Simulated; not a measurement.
**Ba2Hf: a trial structure relaxed**

Aim: relax a trial structure of Ba2Hf and see where it ends.

Program: an electronic-structure code. Level of theory: DFT PBE, scalar-relativistic, plane waves, PAW. These are calculated values, not measurements.

**1. Starting point**

It takes space group Fm-3m (No. 225, cubic). Conventional cell: a = 6.863 Å, b = 6.863 Å, c = 6.863 Å, α = 90.00°, β = 90.00°, γ = 90.00°. Around Ba (site symmetry -43m) lie 4 Hf at 2.97 Å. Around Hf (site symmetry m-3m) lie 8 Ba at 2.97 Å.

Coordinates:

```cif
data_structure
_symmetry_space_group_name_H-M 'Fm-3m'
_symmetry_Int_Tables_number 225
_cell_length_a 6.8627
_cell_length_b 6.8627
_cell_length_c 6.8627
_cell_angle_alpha 90.000
_cell_angle_beta 90.000
_cell_angle_gamma 90.000
_cell_volume 323.21
loop_
_atom_site_label
_atom_site_type_symbol
_atom_site_symmetry_multiplicity
_atom_site_Wyckoff_symbol
_atom_site_fract_x
_atom_site_fract_y
_atom_site_fract_z
_atom_site_occupancy
Ba1 Ba 8 c 0.25000 0.75000 0.75000 1
Hf1 Hf 4 a 0.00000 0.00000 0.00000 1
```

A structure generator made this guess: species swapped into a database cell of CaF2 (Fm-3m, No. 225), with Hf on the Ca sites and Ba on the F sites. The dimensions are guesses.

**2. The guess as it stands, on a coarse mesh**

Contents of input.yaml:

```yaml
crystal:
  lattice:
    - [0.0, 3.43134081, 3.43134081]
    - [3.43134081, 0.0, 3.43134081]
    - [3.43134081, 3.43134081, 0.0]
  atoms:
    - { symbol: Ba, position: [0.25, 0.25, 0.25] }
    - { symbol: Ba, position: [0.75, 0.75, 0.75] }
    - { symbol: Hf, position: [0.0, 0.0, 0.0] }
basis:
  ecutwfc: 420
kpoints:
  mp_grid: { grid: [4, 4, 4] }
hamiltonian:
  xc: pbe
scf:
  occupations: { method: gaussian, width: 0.1 }
  lower_state_search: "off"
output:
  forces: true
  stress: true
  eigenvalues: true
```

On the command line:

```sh
$ dft run input.yaml --threads 1 --pin off --max-ram 2048MiB --backend cpu --events-out ev --progress --plain --runs-dir out
```

Output, shortened:

```text
[...]
SCF converged after 6 iterations
Free energy (F): -27614.386813 eV
[...]
E sigma→0 (E₀):  -27614.382342 eV
Entropy (-TS):   -0.008941 eV (-2.980 meV/atom)
Fermi energy:    15.407332 eV
[...]
--- Forces (eV/Å), atoms counted from 1 ---
  atom   1  Ba     0.00000000    -0.00000000     0.00000000
  atom   2  Ba    -0.00000000     0.00000000     0.00000000
  atom   3  Hf    -0.00000000     0.00000000     0.00000000
[...]
--- Stress (GPa, compression-positive) ---
       18.917406      -0.000000      -0.000000
       -0.000000      18.917406      -0.000000
        0.000000      -0.000000      18.917406
  P = ⅓ Tr σ = 18.9174 GPa (189.174 kbar)
--- Band table (eV; the first three rows and the last of 8) ---
  k-point 0: bands = ["-46.3710", "-15.2269", "-15.2269", "-15.2269", "-12.6331", "-11.7810", "1.4190", "1.4190", "1.4190", "3.0894", "3.0894", "3.0894", "3.6069", "3.6266", "3.6266", "3.6266", "3.7448", "3.7448", "3.7448", "12.4423", "13.3242", "13.3242", "15.0403", "15.0403", "15.0403", [...]
[...]
```

Run time: 1.2 s. Hardware: 1 thread of Intel Xeon Platinum 8375C at 2.90GHz (Ice Lake), shared host; peak memory 0.41 GiB.

Read-out: pressure 18.9 GPa, largest force 0.00 eV/Å, gap on this mesh none (metal). A cheap, loose relaxation comes first.

**3. Coarse relaxation**

Edit input.yaml of step 2 so:

```diff
@@ -22 +22,6 @@
   eigenvalues: true
+relax:
+  adjacent_minimum: "off"
+  f_tol: 0.04
+  max_steps: 70
+  cell: { stress_tol: 0.4 }
```

On the command line:

```sh
$ dft run input.yaml --threads 1 --pin off --max-ram 2048MiB --backend cpu --events-out ev --progress --plain --runs-dir out
```

Output:

```text
Warning: RAYON_NUM_THREADS=1 ignored (pool sized by the plan → 1); use --threads N
Engine: dft, x86_64-unknown-linux-gnu
Pseudopotentials: kind: paw
Pseudopotential: Ba, paw, valence charge 10, recommended cutoff 420 eV (normal), Ba.paw
Pseudopotential: Hf, paw, valence charge 26, recommended cutoff 420 eV (normal), Hf.paw
Functional definition: PBE
  parameter kappa = 0.804
  parameter beta = 0.06672455060314922
  exchange = pbe_x(kappa = kappa, mu = beta*pi^2/3)
  correlation = pbe_c(beta = beta)
Crystal: 3 atoms, lattice volume = 80.802 Å³
Basis set: ecut = 420 eV, 1591 PW (Γ), exchange–correlation on 72×72×72 points (8 copies of the dense FFT grid, shifted against one another)
Bands: 28, of which v1, the nominal top of the filled ones, is band 23 counted from 1 (22 counted from 0)
Symmetry: 48 space group operations
Space group: Fm-3m (ITA 225), of the structure as read, at distance tolerance 4.3e-5 Å
k-points: 8 of 64
Non-local potential: Ba, projectors of the file, l = 0: 3, l = 1: 2, l = 2: 2, l = 3: 2
Non-local potential: Hf, projectors of the file, l = 0: 3, l = 1: 2, l = 2: 2, l = 3: 3
PAW form: soft (Blöchl's): semilocal exchange-correlation on the pseudo side does not see the compensation charge
PAW one-centre angular grid: Ba, 194 points (default); XC on 64 Gauss nodes
PAW one-centre angular grid: Hf, 590 points (default); XC on 64 Gauss nodes
Initial density: superposition of atomic densities (neutral atoms: chi_scale 0, normalization atom), corrected by the library's trained network
Initial wavefunctions: pseudopotential atomic-orbital guess
Functional: x = pbe(κ = 0.804, μ = 0.2195149727645171), c = pbe(β = 0.06672455060314922)
SCF iter   1: F=—  HF=-27614.409130 eV  |F-HF|=—  |Δ(HF+E_count)|=         —  Δρ=6.38e-3  dr2=6.91e-2  ethr=1.77e-3  ⟨swp⟩=6.0  Hψ=962  notcnv=0
preconditioner: auto → none  [insulator: Δε(μ)=0.292 eV  Ē_g=11.202 eV  σ=0.100 eV  W_gap=0.91  n_scr=14 (ndim 8)  ℏωp=24.1 eV  f_vac=0.002  D(μ)=1.83/eV (n_scr^D=14)  ε∞_Penn≈5.6]
SCF iter   2: F=—  HF=-27614.387411 eV  |F-HF|=—  |Δ(HF+E_count)|=   2.17e-2  Δρ=2.16e-3  dr2=3.93e-3  ethr=1.50e-4  ⟨swp⟩=2.1  Hψ=450  notcnv=0
SCF iter   3: F=—  HF=-27614.386871 eV  |F-HF|=—  |Δ(HF+E_count)|=   5.40e-4  Δρ=7.20e-4  dr2=3.18e-4  ethr=8.55e-6  ⟨swp⟩=2.6  Hψ=407  notcnv=0
SCF iter   4: F=—  HF=-27614.386843 eV  |F-HF|=—  |Δ(HF+E_count)|=   2.76e-5  Δρ=2.41e-4  dr2=3.11e-5  ethr=6.92e-7  ⟨swp⟩=2.0  Hψ=405  notcnv=0
SCF iter   5: F=—  HF=-27614.386813 eV  |F-HF|=—  |Δ(HF+E_count)|=   3.03e-5  Δρ=4.75e-5  dr2=7.59e-7  ethr=6.75e-8  ⟨swp⟩=2.6  Hψ=410  notcnv=0
SCF iter   6: F=-27614.386813 eV  HF=-27614.386813 eV  |F-HF|=2.26e-8  |Δ(HF+E_count)|=   3.79e-7  Δρ=9.59e-6  dr2=2.47e-8  ethr=2.17e-10  ⟨swp⟩=7.9  Hψ=1200  notcnv=0
SCF 1 converged in 6 iterations: F = -27614.386813 eV  dr2 = 2.47e-8
relax step   1: F+E_penalty+E_count = -27614.38681319 eV  Δ(F+E_penalty+E_count) = +0.000e0 eV  max|allowed force component| = 9.252e-18 eV/Å  Δτ_max = 0.0000 Å  P = +18.917 GPa  Ω = 80.802 Å³  (6 SCF iters, dr2 threshold 1.00e-7 eV, accepted)
Crystal: 3 atoms, lattice volume = 93.205 Å³
Basis set: ecut = 420 eV, 1837 PW (Γ), exchange–correlation on 72×72×72 points (8 copies of the dense FFT grid, shifted against one another)
Initial density: handed on by an earlier stage of this run
Initial wavefunctions: those handed on with the density
iter 1 solved again at ethr=5.23e-4 eV; its pass at ethr=3.10e-3 eV (dr2=2.41e-1 eV) is discarded
SCF iter   1: F=—  HF=-27615.612782 eV  |F-HF|=—  |Δ(HF+E_count)|=         —  Δρ=1.15e-2  dr2=2.40e-1  ethr=5.23e-4  ⟨swp⟩=1.9  Hψ=1457  notcnv=0
preconditioner: auto → none  [insulator: Δε(μ)=0.183 eV  Ē_g=11.150 eV  σ=0.100 eV  W_gap=0.62  n_scr=14 (ndim 8)  ℏωp=22.4 eV  f_vac=0.004  D(μ)=6.67/eV (n_scr^D=64)  ε∞_Penn≈5.0]
SCF iter   2: F=—  HF=-27615.544556 eV  |F-HF|=—  |Δ(HF+E_count)|=   6.82e-2  Δρ=3.11e-3  dr2=7.17e-3  ethr=5.21e-4  ⟨swp⟩=3.0  Hψ=450  notcnv=0
SCF iter   3: F=—  HF=-27615.543038 eV  |F-HF|=—  |Δ(HF+E_count)|=   1.52e-3  Δρ=1.06e-3  dr2=6.53e-4  ethr=1.56e-5  ⟨swp⟩=2.0  Hψ=404  notcnv=0
SCF iter   4: F=—  HF=-27615.543101 eV  |F-HF|=—  |Δ(HF+E_count)|=   6.34e-5  Δρ=2.52e-4  dr2=4.85e-5  ethr=1.42e-6  ⟨swp⟩=2.0  Hψ=398  notcnv=0
SCF iter   5: F=—  HF=-27615.543078 eV  |F-HF|=—  |Δ(HF+E_count)|=   2.29e-5  Δρ=1.15e-4  dr2=9.68e-6  ethr=1.05e-7  ⟨swp⟩=3.1  Hψ=462  notcnv=0
SCF iter   6: F=—  HF=-27615.543072 eV  |F-HF|=—  |Δ(HF+E_count)|=   5.84e-6  Δρ=2.27e-5  dr2=3.24e-7  ethr=2.10e-8  ⟨swp⟩=2.6  Hψ=413  notcnv=0
SCF iter   7: F=-27615.543072 eV  HF=-27615.543072 eV  |F-HF|=3.45e-9  |Δ(HF+E_count)|=   2.28e-8  Δρ=4.42e-6  dr2=1.06e-8  ethr=6.52e-10  ⟨swp⟩=7.8  Hψ=1247  notcnv=0
SCF 2 converged in 7 iterations: F = -27615.543072 eV  dr2 = 1.06e-8
relax step   2: F+E_penalty+E_count = -27615.54307216 eV  Δ(F+E_penalty+E_count) = -1.156e0 eV  max|allowed force component| = 1.176e-17 eV/Å  Δτ_max = 0.0000 Å  P = +11.622 GPa  Ω = 93.205 Å³  energy of the carried Pulay correction = -9.101e-4 eV  (7 SCF iters, dr2 threshold 3.00e-7 eV, accepted)
Crystal: 3 atoms, lattice volume = 106.816 Å³
Basis set: ecut = 420 eV, 2085 PW (Γ), exchange–correlation on 72×72×72 points (8 copies of the dense FFT grid, shifted against one another)
iter 1 solved again at ethr=3.74e-4 eV; its pass at ethr=3.10e-3 eV (dr2=1.72e-1 eV) is discarded
SCF iter   1: F=—  HF=-27616.352950 eV  |F-HF|=—  |Δ(HF+E_count)|=         —  Δρ=8.34e-3  dr2=1.69e-1  ethr=3.74e-4  ⟨swp⟩=1.9  Hψ=1513  notcnv=0
preconditioner: auto → Kerker (q_TF=auto, 2.371 Å⁻¹)  [metal: Δε(μ)=0.058 eV  Ē_g=11.011 eV  σ=0.100 eV  W_gap=0.32  n_scr=26 (ndim 8)  ℏωp=20.9 eV  f_vac=0.010  D(μ)=9.69/eV (n_scr^D=112)]
SCF iter   2: F=—  HF=-27616.321718 eV  |F-HF|=—  |Δ(HF+E_count)|=   3.12e-2  Δρ=4.55e-3  dr2=4.08e-2  ethr=3.68e-4  ⟨swp⟩=2.8  Hψ=288  notcnv=0
SCF iter   3: F=—  HF=-27616.310784 eV  |F-HF|=—  |Δ(HF+E_count)|=   1.09e-2  Δρ=1.41e-3  dr2=4.10e-3  ethr=8.86e-5  ⟨swp⟩=2.5  Hψ=441  notcnv=0
SCF iter   4: F=—  HF=-27616.309028 eV  |F-HF|=—  |Δ(HF+E_count)|=   1.76e-3  Δρ=7.85e-4  dr2=9.74e-4  ethr=8.92e-6  ⟨swp⟩=2.8  Hψ=435  notcnv=0
SCF iter   5: F=—  HF=-27616.308904 eV  |F-HF|=—  |Δ(HF+E_count)|=   1.24e-4  Δρ=3.05e-4  dr2=2.21e-4  ethr=2.12e-6  ⟨swp⟩=2.2  Hψ=403  notcnv=0
SCF iter   6: F=—  HF=-27616.308943 eV  |F-HF|=—  |Δ(HF+E_count)|=   3.91e-5  Δρ=1.01e-4  dr2=3.01e-5  ethr=4.80e-7  ⟨swp⟩=2.0  Hψ=380  notcnv=0
SCF iter   7: F=—  HF=-27616.308942 eV  |F-HF|=—  |Δ(HF+E_count)|=   1.07e-6  Δρ=3.59e-5  dr2=3.07e-6  ethr=6.55e-8  ⟨swp⟩=2.5  Hψ=422  notcnv=0
SCF iter   8: F=-27616.308942 eV  HF=-27616.308942 eV  |F-HF|=7.27e-8  |Δ(HF+E_count)|=   1.60e-7  Δρ=9.36e-6  dr2=1.29e-7  ethr=6.52e-10  ⟨swp⟩=6.6  Hψ=1454  notcnv=0
SCF 3 converged in 8 iterations: F = -27616.308942 eV  dr2 = 1.29e-7
relax step   3: F+E_penalty+E_count = -27616.30894196 eV  Δ(F+E_penalty+E_count) = -7.659e-1 eV  max|allowed force component| = 2.833e-17 eV/Å  Δτ_max = 0.0000 Å  P = +6.957 GPa  Ω = 106.816 Å³  energy of the carried Pulay correction = -1.772e-3 eV  (8 SCF iters, dr2 threshold 3.00e-7 eV, accepted)
[... 13 lines left out ...]
relax step   4: F+E_penalty+E_count = -27616.78104708 eV  Δ(F+E_penalty+E_count) = -4.721e-1 eV  max|allowed force component| = 2.024e-18 eV/Å  Δτ_max = 0.0000 Å  P = +3.080 GPa  Ω = 121.691 Å³  energy of the carried Pulay correction = -2.584e-3 eV  (7 SCF iters, dr2 threshold 3.00e-7 eV, accepted)
[... 13 lines left out ...]
relax step   5: F+E_penalty+E_count = -27616.88709042 eV  Δ(F+E_penalty+E_count) = -1.060e-1 eV  max|allowed force component| = 6.746e-18 eV/Å  Δτ_max = 0.0000 Å  P = -0.688 GPa  Ω = 136.770 Å³  energy of the carried Pulay correction = -3.297e-3 eV  (7 SCF iters, dr2 threshold 3.00e-7 eV, accepted)
[... 11 lines left out ...]
relax step   6: F+E_penalty+E_count = -27616.89365091 eV  Δ(F+E_penalty+E_count) = -6.560e-3 eV  max|allowed force component| = 8.384e-18 eV/Å  Δτ_max = 0.0000 Å  P = +0.012 GPa  Ω = 133.743 Å³  energy of the carried Pulay correction = -3.162e-3 eV  (7 SCF iters, dr2 threshold 3.00e-7 eV, accepted)
[... 13 lines left out ...]
relax step   7: F+E_penalty+E_count = -27616.99576340 eV  Δ(F+E_penalty+E_count) = -1.021e-1 eV  max|allowed force component| = 6.843e-18 eV/Å  Δτ_max = 0.0000 Å  P = +1.376 GPa  Ω = 133.743 Å³  stress off target by 1.38e0 GPa  SCF on the basis re-selected at this cell (its energy is not comparable with the rows above)  (8 SCF iters)
[... 12 lines left out ...]
relax step   8: F+E_penalty+E_count = -27617.03114765 eV  Δ(F+E_penalty+E_count) = -3.538e-2 eV  max|allowed force component| = 9.637e-18 eV/Å  Δτ_max = 0.0000 Å  P = +0.590 GPa  Ω = 139.643 Å³  energy of the carried Pulay correction = -2.538e-4 eV  (6 SCF iters, dr2 threshold 3.00e-7 eV, accepted)
[... 12 lines left out ...]
relax step   9: F+E_penalty+E_count = -27617.04049460 eV  Δ(F+E_penalty+E_count) = -9.347e-3 eV  max|allowed force component| = 9.252e-18 eV/Å  Δτ_max = 0.0000 Å  P = +0.111 GPa  Ω = 144.115 Å³  energy of the carried Pulay correction = -4.861e-4 eV  (7 SCF iters, dr2 threshold 3.00e-7 eV, accepted)
iter 1 solved again at ethr=1.08e-7 eV; its pass at ethr=3.10e-3 eV (dr2=4.97e-5 eV) is discarded
SCF iter   1: F=—  HF=-27617.040857 eV  |F-HF|=—  |Δ(HF+E_count)|=         —  Δρ=4.98e-5  dr2=5.63e-7  ethr=1.08e-7  ⟨swp⟩=3.9  Hψ=1820  notcnv=0
preconditioner: auto → Kerker (q_TF=auto, 2.255 Å⁻¹)  [metal: Δε(μ)=0.083 eV  Ē_g=10.857 eV  σ=0.100 eV  W_gap=0.44  n_scr=26 (ndim 8)  ℏωp=18.0 eV  f_vac=0.004  D(μ)=5.54/eV (n_scr^D=58)]
SCF iter   2: F=—  HF=-27617.040863 eV  |F-HF|=—  |Δ(HF+E_count)|=   5.28e-6  Δρ=2.61e-5  dr2=2.90e-7  ethr=1.22e-9  ⟨swp⟩=2.9  Hψ=460  notcnv=0
SCF iter   3: F=—  HF=-27617.040863 eV  |F-HF|=—  |Δ(HF+E_count)|=   3.28e-8  Δρ=1.67e-5  dr2=6.97e-8  ethr=6.31e-10  ⟨swp⟩=2.0  Hψ=405  notcnv=0
SCF iter   4: F=—  HF=-27617.040863 eV  |F-HF|=—  |Δ(HF+E_count)|=   9.22e-8  Δρ=3.23e-6  dr2=5.60e-9  ethr=1.51e-10  ⟨swp⟩=3.0  Hψ=422  notcnv=0
SCF iter   5: F=-27617.040863 eV  HF=-27617.040863 eV  |F-HF|=2.91e-11  |Δ(HF+E_count)|=   4.14e-9  Δρ=4.97e-7  dr2=1.11e-9  ethr=4.17e-12  ⟨swp⟩=5.0  Hψ=886  notcnv=0
SCF 10 converged in 5 iterations: F = -27617.040863 eV  dr2 = 1.11e-9
relax step  10: F+E_penalty+E_count = -27617.04086284 eV  Δ(F+E_penalty+E_count) = -3.682e-4 eV  max|allowed force component| = 6.939e-18 eV/Å  Δτ_max = 0.0000 Å  P = +0.108 GPa  Ω = 144.115 Å³  stress off target by 1.08e-1 GPa  SCF on the basis re-selected at this cell (its energy is not comparable with the rows above)  (5 SCF iters)
basis re-selected at this cell: Δ(F+E_penalty+E_count) = -3.682e-4 eV, ΔP = -0.004 GPa vs the last step (what re-selecting the basis moved, of the pressure what is left beyond the Pulay correction that the steps carried, after the strain that the cell walked since its last selection, with what the two solves' SCF thresholds leave and, on support functions, any second-order correction that the steps lacked; it is no measure of the basis error at this ecutwfc). This SCF's stress stands 1.08e-1 GPa from its target on what of the cell is left free (relax.cell.stress_tol is 4.00e-1 GPa) and its largest allowed force component is 6.94e-18 eV/Å (relax.f_tol is 4.00e-2 eV/Å): within both
SCF converged after 5 iterations
Free energy (F): -27617.040863 eV
Harris-Foulkes:  -27617.040863 eV  (|F-HF|=2.91e-11)
Internal energy: -27617.013170 eV  (E = F + TS)
E sigma→0 (E₀):  -27617.027016 eV
Entropy (-TS):   -0.027693 eV (-9.231 meV/atom)
Fermi energy:    7.759953 eV
--- Per-component energies (eV) ---
  E_band       = -415.347427
  E_kinetic    = 759.508157
  E_local      = -8837.708091  (includes V_loc(G=0)·N_el)
  E_nonlocal   = -1129.739533
  E_hartree    = 3987.699227
  E_xc         = -632.622053
  E_vxc        = -532.680235  (∫ρ·V_xc dr)
  E_paw        = -17379.570384  (= ΣΔE_a)
  E_vpaw       = 1349.872690  (= ΣTr[D̂ρ^β])
  E_aug_tail   = -0.000005  (compensation charges beyond the density's cutoff)
  E_ewald      = -4384.580489
  E_smearing   = -0.027693  (= −TS)
  E_closure    = -0.000000  (closes the sum)
  Σ components = -27617.040863   (vs F -27617.040863, Δ=0.00e0)
--- Forces (eV/Å), atoms counted from 1 ---
  atom   1  Ba    -0.00000000    -0.00000000    -0.00000000
  atom   2  Ba     0.00000000     0.00000000    -0.00000000
  atom   3  Hf     0.00000000     0.00000000     0.00000000
  max |Σ_I F_I| component: 6.94e-18 eV/Å
--- Stress (GPa, compression-positive) ---
        0.107560       0.000000       0.000000
        0.000000       0.107560       0.000000
        0.000000       0.000000       0.107560
  P = ⅓ Tr σ = 0.1076 GPa (1.076 kbar)
--- Band table (eV; the first three rows and the last of 8) ---
  k-point 0: bands = ["-55.0695", "-23.7012", "-23.7012", "-23.7012", "-20.2861", "-20.1840", "-5.6895", "-5.6895", "-5.6895", "-5.3153", "-5.3153", "-5.3153", "-5.0768", "-5.0519", "-5.0519", "-5.0519", "-5.0228", "-5.0228", "-5.0228", "4.1672", "7.1555", "7.1555", "7.8369", "7.8369", "7.8369", "8.5229", "8.5229", "8.5229"]
  k-point 1: bands = ["-55.0695", "-23.7022", "-23.7012", "-23.7012", "-20.2694", "-20.1985", "-5.6450", "-5.6386", "-5.6386", "-5.3972", "-5.3734", "-5.3734", "-5.0732", "-5.0519", "-5.0515", "-5.0515", "-5.0291", "-5.0261", "-5.0261", "4.6859", "7.3707", "7.4091", "7.4091", "8.0343", "8.0343", "8.4007", "8.5578", "8.5578"]
  k-point 2: bands = ["-55.0695", "-23.7031", "-23.7013", "-23.7013", "-20.2347", "-20.2311", "-5.5543", "-5.5267", "-5.5131", "-5.5131", "-5.5068", "-5.5068", "-5.0685", "-5.0519", "-5.0509", "-5.0509", "-5.0325", "-5.0287", "-5.0287", "5.3673", "7.3795", "7.7098", "7.7303", "7.7303", "8.1290", "8.1290", "8.7989", "8.7989"]
  k-point 7: bands = ["-55.0695", "-23.7025", "-23.7025", "-23.7014", "-20.2320", "-20.2320", "-5.8098", "-5.7731", "-5.5123", "-5.5123", "-5.2634", "-5.2483", "-5.0512", "-5.0512", "-5.0509", "-5.0483", "-5.0315", "-5.0315", "-5.0314", "5.6528", "7.1661", "7.1661", "7.2639", "8.1208", "8.2175", "8.6481", "8.6481", "9.6975"]
--- Relaxed structure (8 steps of the walk, 8 accepted, 2 SCFs on fresh bases) ---
  F+E_penalty+E_count = -27617.04086284 eV   max|allowed force component| = 6.939e-18 eV/Å   (the final SCF, on the basis selected at the relaxed cell)
  cell:  # Å, volume = 144.1146 Å³
    - [-3.482921016969797e-33, 4.161271033355485, 4.161271033355485]
    - [4.161271033355485, -1.8608504025294538e-33, 4.161271033355485]
    - [4.161271033355485, 4.161271033355485, -8.439209929483321e-34]
  atoms:
    - { symbol: Ba, position: [0.25, 0.25, 0.25] }
    - { symbol: Ba, position: [0.75, 0.75, 0.75] }
    - { symbol: Hf, position: [-2.0358498060102097e-33, 1.2339848958497056e-33, 1.0224344377188925e-33] }
```

Run time: 14 s. Hardware: 1 thread of Intel Xeon Platinum 8375C at 2.90GHz (Ice Lake), shared host; peak memory 0.47 GiB.

Relaxation path:

| step | energy from step 1 (eV/cell) | largest force component (eV/Å) | pressure (GPa) | volume (Å³) |
| --- | --- | --- | --- | --- |
| 1 | 0.0000 | 0.0000 | 18.92 | 80.80 |
| 2 | -1.1563 | 0.0000 | 11.62 | 93.20 |
| 3 | -1.9221 | 0.0000 | 6.96 | 106.82 |
| 4 | -2.3942 | 0.0000 | 3.08 | 121.69 |
| 5 | -2.5003 | 0.0000 | -0.69 | 136.77 |
| 6 | -2.5068 | 0.0000 | 0.01 | 133.74 |
| 7 | -2.6089 | 0.0000 | 1.38 | 133.74 |
| 8 | -2.6443 | 0.0000 | 0.59 | 139.64 |
| 9 | -2.6537 | 0.0000 | 0.11 | 144.11 |
| 10 | -2.6540 | 0.0000 | 0.11 | 144.11 |

Step 1 is the start. Steps 7, 10 each repeat the geometry before them on a plane-wave basis chosen anew, so the energy can jump there without any move.

Lengths and angles in the start's conventional setting:

|  | before | after | change |
| --- | --- | --- | --- |
| a (Å) | 6.863 | 8.323 | +21.3 % |
| b (Å) | 6.863 | 8.323 | +21.3 % |
| c (Å) | 6.863 | 8.323 | +21.3 % |
| volume (Å³/atom) | 26.93 | 48.04 | +78.4 % |
| shortest distance (Å) | 2.972 | 3.604 | +21.3 % |
| space group (0.01 Å) | Fm-3m | Fm-3m | same |

Forces and stress were held to the start's 48 operations: a distortion of lower symmetry was not tested.

[end of part 1 of 2]
